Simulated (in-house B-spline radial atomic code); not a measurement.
**Excited states and polarisability of Es⁹⁷⁺ by several methods**

One table from this session's results is given with a row withheld; the runs are named, their logs left out.

Method: linear response of a closed shell, each method with its own adiabatic kernel; spin-free one-electron X2C, finite nucleus; B-spline basis; no spin-orbit coupling, no double excitations; only terms of natural parity, (−1)^L, with L up to 3 are computed. Code: in-house B-spline radial atomic code version 1.

### What is computed

| Item | Value |
| --- | --- |
| element | einsteinium (Z = 99) |
| charge | +97 |
| configuration | 1s2 |
| runs | TDHF; PBE; HSE06; ωB97X; CAM-B3LYP; LDA (VWN5) |

Outer shells as boxes (Hund's rule):

Es⁹⁷⁺
```
1s [↑↓]
```

The first run:

The run's settings:

```ini
Z = 99
electrons = 2.0
configuration = 1s2
hamiltonian = x2c
method = hf
box_radius = 1.52
rms_radius = 5.850476623640732
intervals = 60
```

Launch:

```
python run_td.py task.json out
```

The settings of every run stand in task.json; they run in order.

Steps of the session up to this table: TDHF.

One of the session's tables, all rows but one given; the rest of the session is left out.

It belongs to the step «TDHF». The states in eV; those that feel the box are left out:

```
   state  full (eV)  Tamm-Dancoff (eV)
1s→2s ³S   114535.3           114535.6
1s→2s ¹S          ?                  ?
1s→2p ³P   119301.8           119301.8
1s→2p ¹P   119397.0           119397.1
1s→3s ³S   137733.1           137733.2
1s→3s ¹S   137805.7           137805.8
1s→3p ³P   139134.5           139134.5
1s→3p ¹P   139162.6           139162.6
1s→3d ³D   139953.2           139953.2
1s→3d ¹D   139954.1           139954.1
1s→4s ³S   145537.7           145537.7
1s→4s ¹S   145566.3           145566.3
1s→4p ³P   146115.3           146115.3
1s→4p ¹P   146126.9           146126.9
```

**Question.** Estimate the row for 1s→2s ¹S.

The run gave: full (eV): 114817.5; Tamm-Dancoff (eV): 114817.8. In the column «full (eV)» it lies between 1s→2s ³S (114535.3) and 1s→2p ³P (119301.8).

Cost: 6 timed runs behind this needed 0.1 to 0.2 s of wall time each (median 0.2 s), on one thread of Arm Neoverse N1. The hosts were shared, so the times are rough.
